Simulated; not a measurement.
# ScFeC2: one candidate structure, part 3 of 3

Aim: relax ScFeC2 from this start, layered alpha-NaFeO2 type (R-3m, No. 166), and see where it ends.

DFT PBE, scalar-relativistic, plane waves, PAW. The steps go on from the part before.

### Step 5. Variant: mp_grid.grid [22, 22, 22], accuracy low, ecutwfc left out


The input, input.yaml:

```yaml
crystal:
  lattice:
    - [1.5477447192, 0.8935908303, 4.8387772525]
    - [-1.5477447192, 0.8935908303, 4.8387772525]
    - [0.0, -1.7871816605, 4.8387772525]
  atoms:
    - { symbol: Sc, position: [0.5, 0.5, 0.5] }
    - { symbol: Fe, position: [0.0, 0.0, 0.0], spin: 1.98 }
    - { symbol: C, position: [0.2637209255, 0.2637209255, 0.2637209255] }
    - { symbol: C, position: [0.7362790745, 0.7362790745, 0.7362790745] }
kpoints:
  mp_grid: { grid: [22, 22, 22] }
hamiltonian:
  xc: pbe
scf:
  occupations: { method: gaussian, width: 0.1 }
output:
  forces: true
  eigenvalues: true
  stress: true
magnetization:
  spin_polarized: true
accuracy: low
```

Command:

```sh
dft run input.yaml --threads 1 --pin off --max-ram 2560MiB --backend cpu --events-out ev --progress --plain --runs-dir out
```

Standard output:

```text
Warning: RAYON_NUM_THREADS=1 ignored (pool sized by the plan → 1); use --threads N
basis.fft_grid_basis auto: the FFT boxes are laid along the combinations [[1, 0, -1], [0, 1, -1], [0, 0, 1]] of the cell's own vectors, 3.095, 3.095 and 5.158 Å long. The dense box has 24×24×36 points. Along the cell's own vectors, as sized, it would have 36×36×36, 2.25 times as many. Of the 12 symmetry operations that the crystal satisfies within crystal.symmetry.tolerance (time reversal apart; of a slab, those that keep its plane) the dense box along the cell's own vectors carries 12, and the one as laid loses 8 of those. basis.fft_grid_basis: typed keeps the cell's own vectors: state it where this run's energies or levels are differenced outside the engine with another run's, or held beside a run that keeps those vectors.
Engine: dft, x86_64-unknown-linux-gnu
Pseudopotentials: kind: paw
Pseudopotential: Sc, paw, valence charge 11, recommended cutoff 420 eV (normal), Sc.paw
Pseudopotential: Fe, paw, valence charge 16, recommended cutoff 420 eV (normal), Fe.paw
Pseudopotential: C, paw, valence charge 4, recommended cutoff 420 eV (normal), C.paw
Functional definition: PBE
  parameter kappa = 0.804
  parameter beta = 0.06672455060314922
  exchange = pbe_x(kappa = kappa, mu = beta*pi^2/3)
  correlation = pbe_c(beta = beta)
Crystal: 4 atoms, lattice volume = 40.154 Å³
Basis set: ecut = 420 eV, 797 PW (Γ), FFT grids on a1−a3, a2−a3, a3, exchange–correlation on 48×48×72 points (8 copies of the dense FFT grid, shifted against one another)
Bands: 23, of which v1, the nominal top of the filled ones, is band 18 counted from 1 (17 counted from 0)
Symmetry: 12 space group operations
Space group: R-3m (ITA 166), of the structure as read, at distance tolerance 3.4e-5 Å
Magnetic group: BNS 166.97 (UNI 1327), of the structure as read, at distance tolerance 3.4e-5 Å
k-points: 1024 of 10648
Non-local potential: Sc, projectors of the file, l = 0: 3, l = 1: 2, l = 2: 3, l = 3: 1
Non-local potential: Fe, projectors of the file, l = 0: 3, l = 1: 2, l = 2: 3, l = 3: 1
Non-local potential: C, projectors of the file, l = 0: 2, l = 1: 2, l = 2: 1
PAW form: soft (Blöchl's): semilocal exchange-correlation on the pseudo side does not see the compensation charge
PAW one-centre angular grid: Sc, 590 points (default); XC on 64 Gauss nodes
PAW one-centre angular grid: Fe, 590 points (default); XC on 64 Gauss nodes
PAW one-centre angular grid: C, 110 points (default); XC on 64 Gauss nodes
Initial density: superposition of atomic densities (chi_scale 0.1, normalization cell, long waves kept (reshape's long-wave potential 0.04 eV rms))
Starting moments: Σ|m| = 1.98 μB on 1 of 4 sites
Initial wavefunctions: pseudopotential atomic-orbital guess
Functional: x = pbe(κ = 0.804, μ = 0.2195149727645171), c = pbe(β = 0.06672455060314922)
SCF iter   1: F=—  HF=-7122.098985 eV  |F-HF|=—  |Δ(HF+E_count)|=         —  Δρ=1.42e-1 (↑9.08e-2 ↓1.42e-1)  dr2=2.61e1  dr2_m=4.11e-1  M=2.281 μB ∫|m|=2.491 μB  β_m=0.30  ethr=3.10e-3  ⟨swp⟩=3.6  Hψ=167685  notcnv=0
Mixer restart at iter 1: flushing history
preconditioner: auto → Kerker (q_TF=auto, 2.667 Å⁻¹)  [metal: Δε(μ)=0.000 eV  Ē_g=12.809 eV  σ=0.100 eV  W_gap=0.00  n_scr=16 (ndim 8)  ℏωp=29.3 eV  f_vac=0.000  D(μ)=1.72/eV (n_scr^D=16)]
spin=Collinear: Kerker preconditioning applied to the charge; magnetization (m = ρ↑ − ρ↓) channel mixes plain (no charge-response kernel on spin).
SCF iter   2: F=—  HF=-7118.167372 eV  |F-HF|=—  |Δ(HF+E_count)|=    3.93e0  Δρ=6.29e-2 (↑3.78e-2 ↓6.29e-2)  dr2=4.18e0  dr2_m=6.21e-1  M=2.438 μB ∫|m|=2.639 μB  β_m=0.36  ethr=3.10e-3  ⟨swp⟩=3.2  Hψ=117477  notcnv=0  defer=1726
SCF iter   3: F=—  HF=-7117.366378 eV  |F-HF|=—  |Δ(HF+E_count)|=   8.01e-1  Δρ=2.69e-2 (↑2.69e-2 ↓1.87e-2)  dr2=9.69e-1  dr2_m=9.33e-2  M=2.328 μB ∫|m|=2.514 μB  β_m=0.50  ethr=3.10e-3  ⟨swp⟩=2.2  Hψ=72215  notcnv=0  defer=1703
SCF iter   4: F=—  HF=-7117.606502 eV  |F-HF|=—  |Δ(HF+E_count)|=   2.40e-1  Δρ=2.02e-2 (↑6.84e-3 ↓2.02e-2)  dr2=2.03e-1  dr2_m=3.24e-2  M=2.150 μB ∫|m|=2.303 μB  β_m=0.75  ethr=2.77e-3  ⟨swp⟩=2.1  Hψ=76987  notcnv=0  defer=1600
SCF iter   5: F=—  HF=-7117.879338 eV  |F-HF|=—  |Δ(HF+E_count)|=   2.73e-1  Δρ=1.04e-2 (↑3.85e-3 ↓1.04e-2)  dr2=3.84e-2  dr2_m=1.56e-2  M=2.000 μB ∫|m|=2.115 μB  β_m=0.74  ethr=5.80e-4  ⟨swp⟩=2.1  Hψ=84469  notcnv=0  defer=1561
SCF iter   6: F=—  HF=-7117.880992 eV  |F-HF|=—  |Δ(HF+E_count)|=   1.65e-3  Δρ=5.57e-3 (↑5.57e-3 ↓3.02e-3)  dr2=1.94e-2  dr2_m=7.14e-4  M=1.987 μB ∫|m|=2.095 μB  β_m=0.87  ethr=1.10e-4  ⟨swp⟩=2.5  Hψ=100901  notcnv=0  defer=1627
SCF iter   7: F=—  HF=-7117.880865 eV  |F-HF|=—  |Δ(HF+E_count)|=   1.26e-4  Δρ=2.19e-3 (↑2.19e-3 ↓8.73e-4)  dr2=8.66e-4  dr2_m=7.00e-4  M=1.985 μB ∫|m|=2.091 μB  β_m=0.93  ethr=5.55e-5  ⟨swp⟩=2.1  Hψ=65358  notcnv=0  defer=1571
SCF iter   8: F=—  HF=-7117.880860 eV  |F-HF|=—  |Δ(HF+E_count)|=   5.06e-6  Δρ=7.33e-4 (↑7.33e-4 ↓3.53e-4)  dr2=1.01e-4  dr2_m=9.43e-5  M=1.981 μB ∫|m|=2.085 μB  β_m=0.97  ethr=2.47e-6  ⟨swp⟩=1.9  Hψ=62568  notcnv=0  defer=1561
SCF iter   9: F=—  HF=-7117.880856 eV  |F-HF|=—  |Δ(HF+E_count)|=   4.47e-6  Δρ=2.35e-4 (↑2.35e-4 ↓1.85e-4)  dr2=2.08e-6  dr2_m=1.57e-5  M=1.979 μB ∫|m|=2.082 μB  β_m=0.98  ethr=2.88e-7  ⟨swp⟩=2.2  Hψ=72655  notcnv=0  defer=1564
SCF iter  10: F=—  HF=-7117.880855 eV  |F-HF|=—  |Δ(HF+E_count)|=   8.72e-7  Δρ=1.09e-4 (↑2.95e-5 ↓1.09e-4)  dr2=6.04e-6  dr2_m=6.80e-7  M=1.979 μB ∫|m|=2.082 μB  β_m=0.95  ethr=5.95e-9  ⟨swp⟩=2.2  Hψ=79749  notcnv=0  defer=1563
SCF iter  11: F=—  HF=-7117.880854 eV  |F-HF|=—  |Δ(HF+E_count)|=   6.12e-7  Δρ=4.08e-5 (↑1.34e-5 ↓4.08e-5)  dr2=1.10e-6  dr2_m=9.91e-8  M=1.978 μB ∫|m|=2.081 μB  β_m=0.98  ethr=5.95e-9  ⟨swp⟩=2.2  Hψ=78935  notcnv=0  defer=1564
SCF iter  12: F=—  HF=-7117.880854 eV  |F-HF|=—  |Δ(HF+E_count)|=   1.00e-7  Δρ=2.50e-5 (↑1.05e-5 ↓2.50e-5)  dr2=4.64e-7  dr2_m=2.48e-8  M=1.978 μB ∫|m|=2.081 μB  β_m=0.78  ethr=3.15e-9  ⟨swp⟩=1.0  Hψ=47214  notcnv=0  defer=1564
SCF iter  13: F=—  HF=-7117.880854 eV  |F-HF|=—  |Δ(HF+E_count)|=   3.82e-8  Δρ=2.87e-6 (↑1.11e-6 ↓2.87e-6)  dr2=5.75e-9  dr2_m=4.14e-10  M=1.978 μB ∫|m|=2.081 μB  β_m=0.89  ethr=1.33e-9  ⟨swp⟩=2.1  Hψ=61842  notcnv=0  defer=1564
SCF iter  14: F=-7117.880854 eV  HF=-7117.880854 eV  |F-HF|=7.01e-9  |Δ(HF+E_count)|=   2.74e-9  Δρ=3.49e-6 (↑9.08e-7 ↓3.49e-6)  dr2=7.82e-9  dr2_m=6.82e-10  M=1.978 μB ∫|m|=2.081 μB  ethr=1.64e-11  ⟨swp⟩=4.6  Hψ=144699  notcnv=0
SCF 1 converged in 14 iterations: F = -7117.880854 eV  dr2 = 7.82e-9
the search or the solves at the SCF's close seem to have found levels that the self-consistency loop had missed (the run counts 2). By its estimate they hold under 1e-12 electrons; where the run keeps them, the occupations were computed again with them
SCF converged after 14 iterations
Magnetization: 1.9784 μB (18.4892 up, 16.5108 down)
Absolute magnetization: 2.0852 μB (∫|ρ↑−ρ↓|, with the PAW one-centre terms)
Spin contamination: 0.0921 ħ² per cell (⟨S²⟩ above its minimum at these occupations)
Per-site moments (μB) at R_I (Å): [(0.002638550565617074, 0.938737814692695), (1.7579572558464307, 0.8468980132411188), (0.025297632954075763, 0.8468980132411188), (0.0252976329540756, 0.8468980132411188)]
Free energy (F): -7117.880854 eV
Harris-Foulkes:  -7117.880854 eV  (|F-HF|=7.01e-9)
Internal energy: -7117.866330 eV  (E = F + TS)
E sigma→0 (E₀):  -7117.873592 eV
Entropy (-TS):   -0.014525 eV (-3.631 meV/atom)
Fermi energy:    14.478497 eV
--- Per-component energies (eV) ---
  E_band       = -331.827701
  E_kinetic    = 788.739904
  E_local      = -3343.246126  (includes V_loc(G=0)·N_el)
  E_nonlocal   = 348.270468
  E_hartree    = 1348.285668
  E_xc         = -320.706273
  E_vxc        = -403.407520  (∫ρ·V_xc dr)
  E_paw        = -2514.419036  (= ΣΔE_a)
  E_vpaw       = -418.761940  (= ΣTr[D̂ρ^β])
  E_aug_tail   = 0.000852  (compensation charges beyond the density's cutoff)
  E_ewald      = -3424.791788
  E_smearing   = -0.014525  (= −TS)
  E_closure    = 0.000000  (closes the sum)
  Σ components = -7117.880854   (vs F -7117.880854, Δ=0.00e0)
--- Forces (eV/Å), atoms counted from 1 ---
  atom   1  Sc     0.00000000     0.00000000    -0.00000000
  atom   2  Fe     0.00000000    -0.00000000     0.00000000
  atom   3  C      0.00000000    -0.00000000    -0.00142184
  atom   4  C      0.00000000     0.00000000     0.00142184
  max |Σ_I F_I| component: 4.34e-19 eV/Å
--- Stress (GPa, compression-positive) ---
        0.032489       0.000000       0.000000
        0.000000       0.032489      -0.000000
        0.000000      -0.000000      -0.034604
  P = ⅓ Tr σ = 0.0101 GPa (0.101 kbar)
--- Band table (eV; the first three rows and the last of 2048) ---
  k-point 0 ↑: bands = ["-74.2521", "-40.3431", "-40.3431", "-40.1121", "-33.5887", "-12.4287", "-11.9865", "-11.9865", "1.2293", "5.6084", "8.4016", "9.8650", "9.8650", "11.9382", "11.9382", "13.1190", "15.6053", "15.6053", "15.8496", "15.8496", "16.4814", "18.2062", "18.2062"]
  k-point 1 ↑: bands = ["-74.2520", "-40.3439", "-40.3433", "-40.1120", "-33.5870", "-12.4260", "-11.9997", "-11.9892", "1.2698", "5.5837", "8.4480", "9.8721", "9.8844", "11.9182", "11.9209", "13.1166", "15.1890", "15.5002", "15.9316", "15.9374", "16.6708", "18.2135", "18.2606"]
  k-point 2 ↑: bands = ["-74.2519", "-40.3461", "-40.3438", "-40.1117", "-33.5818", "-12.4180", "-12.0381", "-11.9973", "1.3899", "5.5162", "8.5792", "9.8896", "9.9416", "11.8535", "11.8721", "13.1022", "14.6103", "15.2906", "15.8029", "16.0805", "16.9710", "18.1968", "18.4033"]
  k-point 1023 ↓: bands = ["-72.1076", "-38.1885", "-38.1885", "-38.1404", "-33.5859", "-12.4472", "-11.9853", "-11.9853", "2.0939", "3.9880", "11.0237", "11.0237", "11.3153", "12.9986", "13.8998", "13.8998", "13.9196", "13.9196", "15.9605", "17.7259", "17.9947", "17.9947", "18.8859"]
```

Run time: 3.2 min. Hardware: 1 thread of Oxide Virtual Turin-like (Zen 5), shared host; peak memory 1.5 GiB.

```tsv
run	ending	energy change	pressure (GPa)	gap (eV)	abs. moment (μB)	force (eV/Å)	cycles	time
step 4	converged	0	0.0	0.00	2.08	0.00	-	4.2 min
variant	converged	0.0 meV/atom	0.0	0.00	2.09	0.00	14	3.2 min
```

Changing the k-point mesh and accuracy level leaves the energy as it was (0.0 meV/atom).

### Step 6. Results

The summary covers parts 1 to 3. Changes of volume or cell count from the first structure of part 1.

Formation energies count from the elements, computed with the same settings in runs not shown here.

```
                          quantity                                                                        value
               cell (conventional)  a = 3.095 Å, b = 3.095 Å, c = 14.516 Å, α = 90.00°, β = 90.00°, γ = 120.00°
                       space group                                                               R-3m (No. 166)
                            volume                                                                10.04 Å³/atom
                   gap on the mesh                                                                 none (metal)
formation energy from the elements                                                               +0.078 eV/atom
                    largest moment                                                                      1.76 μB
```

The space group stayed R-3m, and from the first guess the volume went from 10.20 to 10.04 Å³/atom. The formation energy of +0.08 eV/atom is positive, so the elements lie lower than this structure; another structure of the compound can lie lower.
